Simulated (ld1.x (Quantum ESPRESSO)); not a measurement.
# A PAW potential for V, from input to tests, part 2 of 2

Do these settings give a usable potential? It is generated, then checked for transferability, scattering, ghosts and hardness.

ld1.x (Quantum ESPRESSO) 7.5; PBE, scalar-relativistic. Earlier steps stand in the parts before.

### Step 3. Configuration tests

The input, V.test.in:

```
 &input
   title='V', zed=23., rel=1, dft='PBE', iswitch=2,
   config='[Ar] 3d3 4s1 4p0'
 /
 &test
   file_pseudo='V.UPF', nconf=8,
   configts(1)='3p6 3d3 4s1 4p0',
   configts(2)='3p6 3d3 4s2 4p0',
   configts(3)='3p6 3d3 4s0 4p0',
   configts(4)='3p6 3d2 4s0 4p0',
   configts(5)='3p6 3d3 4s0 4p1',
   configts(6)='3p6 3d2 4s2 4p1',
   configts(7)='3p6 3d1 4s0 4p0',
   configts(8)='3p5 3d3 4s2 4p0'
 /
```

The run is started by

```console
ld1.x < V.test.in > V.test.out
```

V.test.out, the pseudopotential blocks, each with the warnings that came before it:

```text
     ---------------------- Testing the pseudopotential ----------------------

     V
     scalar relativistic calculation

     atomic number is 23.00   valence charge is 11.00
     dft =SLA  PW   PBX  PBC   lsd =0 sic =0 latt =0  beta=0.20 tr2=1.0E-14
     mesh =1181 r(mesh) = 100.93793 xmin = -7.00 dx = 0.01250

     n l     nl             e AE (Ry)        e PS (Ry)    De AE-PS (Ry)
     2 1     3P   1( 6.00)       -3.79624       -3.79624        0.00000
     3 2     3D   1( 3.00)       -0.92848       -0.92848        0.00000
     1 0     4S   1( 1.00)       -0.80115       -0.80115        0.00000
     3 1     4P   1( 0.00)       -0.50232       -0.50232       -0.00000

     eps = 2.6E-15  iter =  6

     Etot =   -1897.444328 Ry,    -948.722164 Ha,  -25816.045246 eV
     Etotps =  -169.546486 Ry,     -84.773243 Ha,   -2306.797458 eV

     Ekin =     127.690598 Ry,      63.845299 Ha,    1737.319086 eV
     Encl =    -280.093547 Ry,    -140.046773 Ha,   -3810.866841 eV
     Ehrt =      72.748455 Ry,      36.374227 Ha,     989.793152 eV
     Ecxc =     -89.891992 Ry,     -44.945996 Ha,   -1223.042855 eV
     (Ecc =      -5.022556 Ry,      -2.511278 Ha,     -68.335357 eV)

     ---------------------- End of pseudopotential test ----------------------

     ---------------------- Testing the pseudopotential ----------------------

     V
     [...]
     n l     nl             e AE (Ry)        e PS (Ry)    De AE-PS (Ry)
     2 1     3P   1( 6.00)       -3.23697       -3.23792        0.00095
     3 2     3D   1( 3.00)       -0.37958       -0.38052        0.00094
     1 0     4S   1( 2.00)       -0.34559       -0.34596        0.00038
     3 1     4P   1( 0.00)       -0.10613       -0.10581       -0.00032

     eps = 5.2E-15  iter = 19

     Etot =   -1898.012815 Ry,    -949.006408 Ha,  -25823.779905 eV
     Etotps =  -170.115435 Ry,     -85.057717 Ha,   -2314.538400 eV
     dEtot_ae =      -0.568487 Ry
     dEtot_ps =      -0.568949 Ry,   Delta E=       0.000462 Ry

     [...]
     ---------------------- End of pseudopotential test ----------------------

     ---------------------- Testing the pseudopotential ----------------------

     V
     [...]
     n l     nl             e AE (Ry)        e PS (Ry)    De AE-PS (Ry)
     2 1     3P   1( 6.00)       -4.45281       -4.44817       -0.00464
     3 2     3D   1( 3.00)       -1.56677       -1.56134       -0.00543  !
     1 0     4S   1( 0.00)       -1.30829       -1.30276       -0.00553  !
     3 1     4P   1( 0.00)       -0.95286       -0.95081       -0.00205

     eps = 4.7E-15  iter = 22

     Etot =   -1896.393595 Ry,    -948.196797 Ha,  -25801.749288 eV
     Etotps =  -168.497608 Ry,     -84.248804 Ha,   -2292.526746 eV
     dEtot_ae =       1.050734 Ry
     dEtot_ps =       1.048878 Ry,   Delta E=       0.001856 Ry

     [...]
     ---------------------- End of pseudopotential test ----------------------

     BEWARE! Errors in PS-KS equations
     Warning: n=1, l=0 expected 0 nodes, found 4
     Warning: n=2, l=1 expected 0 nodes, found 1
     Warning: n=3, l=1 expected 1 nodes, found 3
     ---------------------- Testing the pseudopotential ----------------------

     V
     [...]
     n l     nl             e AE (Ry)        e PS (Ry)    De AE-PS (Ry)
     2 1     3P   1( 6.00)       -5.68090       -6.97902        1.29812  !
     3 2     3D   1( 2.00)       -2.71620       -3.42823        0.71203  !
     1 0     4S   1( 0.00)       -2.04038       -2.04038        0.00000
     3 1     4P   1( 0.00)       -1.60409       -1.60409        0.00000

     eps = 3.4E-15  iter = 35

     Etot =   -1894.269646 Ry,    -947.134823 Ha,  -25772.851498 eV
     Etotps =  -121.727652 Ry,     -60.863826 Ha,   -1656.189083 eV
     dEtot_ae =       3.174682 Ry
     dEtot_ps =      47.818834 Ry,   Delta E=     -44.644152 Ry

     [...]
     ---------------------- End of pseudopotential test ----------------------

     ---------------------- Testing the pseudopotential ----------------------

     V
     [...]
     n l     nl             e AE (Ry)        e PS (Ry)    De AE-PS (Ry)
     2 1     3P   1( 6.00)       -3.88968       -3.88725       -0.00243
     3 2     3D   1( 3.00)       -1.01479       -1.01238       -0.00241
     1 0     4S   1( 0.00)       -0.85381       -0.85146       -0.00236
     3 1     4P   1( 1.00)       -0.54932       -0.54897       -0.00034

     eps = 8.7E-15  iter = 16

     Etot =   -1897.142618 Ry,    -948.571309 Ha,  -25811.940268 eV
     Etotps =  -169.245594 Ry,     -84.622797 Ha,   -2302.703609 eV
     dEtot_ae =       0.301710 Ry
     dEtot_ps =       0.300892 Ry,   Delta E=       0.000818 Ry

     [...]
     ---------------------- End of pseudopotential test ----------------------
```

4 tests gave no usable energy difference (3p6 3d2 4s0 4p0; 3p6 3d2 4s2 4p1; 3p6 3d1 4s0 4p0; 3p5 3d3 4s2 4p0); the test run stopped with "negative rho".

The tests as a table, with energies relative to 3p6 3d3 4s1 4p0.

```tsv
valence configuration	charge	ΔE all-electron (eV)	error AE − PS (meV)
3p6 3d3 4s2 4p0	0	-7.735	+6.3
3p6 3d3 4s0 4p0	+2	14.296	+25
3p6 3d3 4s0 4p1	+1	4.105	+11
```

### Step 4. Scattering by logarithmic derivatives

Taken from the files of the generation run. The phase is arctan(r·u′/u) with u = r·R, unwrapped, with energies in Ry. A pole is an energy at which the radial function vanishes at the test radius. The pseudo phase is shifted by a multiple of π to meet the all-electron one at the reference energy. Levels narrower than the energy grid can be missing from the poles. Left out: p, where the overlap operator is not positive , so their phases aren't trusted. The last column is the largest difference on the grid between −1 and +1 Ry.

```tsv
channel	radius (bohr)	reference (Ry)	poles AE	poles PS	window around the reference with phases within 0.05 rad (Ry)	largest difference near zero (rad)
s	2.92	-0.80	-5.71, 0.70	0.70	-5.7 to 3.2	0.000
d	2.92	-0.93	-0.80, 2.90	-0.80, 2.90	the whole range	0.001
```

Phases (rad) along the scan:

```csv
E (Ry),d AE,d PS,s AE,s PS
-6.00,1.425,1.425,1.409,-1.728
-5.48,1.418,1.418,-1.732,-1.738
-4.96,1.409,1.409,-1.747,-1.749
-4.44,1.399,1.399,-1.762,-1.763
-3.92,1.387,1.387,-1.781,-1.782
-3.40,1.371,1.371,-1.806,-1.806
-2.88,1.349,1.349,-1.842,-1.842
-2.36,1.319,1.319,-1.899,-1.900
-1.84,1.266,1.266,-2.011,-2.011
-1.32,1.111,1.111,-2.319,-2.320
-0.80,-1.568,-1.567,-3.558,-3.558
-0.28,-1.889,-1.889,-4.404,-4.404
0.24,-2.155,-2.156,-4.621,-4.621
0.76,-3.023,-3.024,-4.722,-4.722
1.28,-4.178,-4.179,-4.791,-4.791
1.80,-4.502,-4.502,-4.858,-4.858
2.32,-4.630,-4.630,-4.944,-4.945
2.84,-4.705,-4.705,-5.098,-5.109
3.36,-4.764,-4.763,-5.546,-5.637
3.88,-4.823,-4.822,-6.864,-7.057
4.40,-4.901,-4.899,-7.461,-7.542
4.92,-5.046,-5.042,-7.639,-7.694
```

### Step 5. Plane-wave convergence, by spherical Bessel functions

This step uses the generator's waves and projectors in a separate script. Basis: spherical Bessel functions vanishing at 20 bohr, q² up to the cutoff; potential fixed at the reference.

No cutoffs are read. The overlap operator is not positive in p (lowest eigenvalue -1.379), so the test is not defined there. Ghost test: ghost state, bound below the all-electron valence or empty levels of the same l: s at -156.1 eV (p not tested).

### Step 6. Outcome

This closing draws on all 2 parts.

| quantity | value |
| --- | --- |
| cutoffs | not determined |
| bound ghosts | s at -156.11 eV |
| largest test error (AE − PS) | +25 meV, for 3p6 3d3 4s0 4p0 (4 tests unsolved) |
| largest phase difference near zero energy, channels read | 0.001 rad |
| lowest eigenvalue of the overlap (Bessel basis) | -1.379 (p) |

**Reading.** A bound ghost (s) makes it unfit for use: electrons can fall into a state that the atom doesn't have. The overlap operator is not positive definite in p, so a plane-wave run would break down once the basis is large enough. The worst unpolarised test, 3p6 3d3 4s0 4p0, is off by 25 meV on 14.3 eV; by total energies transferability rates as fair where solved. The test run broke off, so later configurations gave nothing; the verdict rests on few tests. No cutoffs are read. Near zero energy the phases of the channels with partial waves that could be evaluated agree within 0.001 rad. All of this concerns the isolated atom, not yet a solid.

The calculation behind this took 1.7 s of wall time on one thread (processor not recorded).
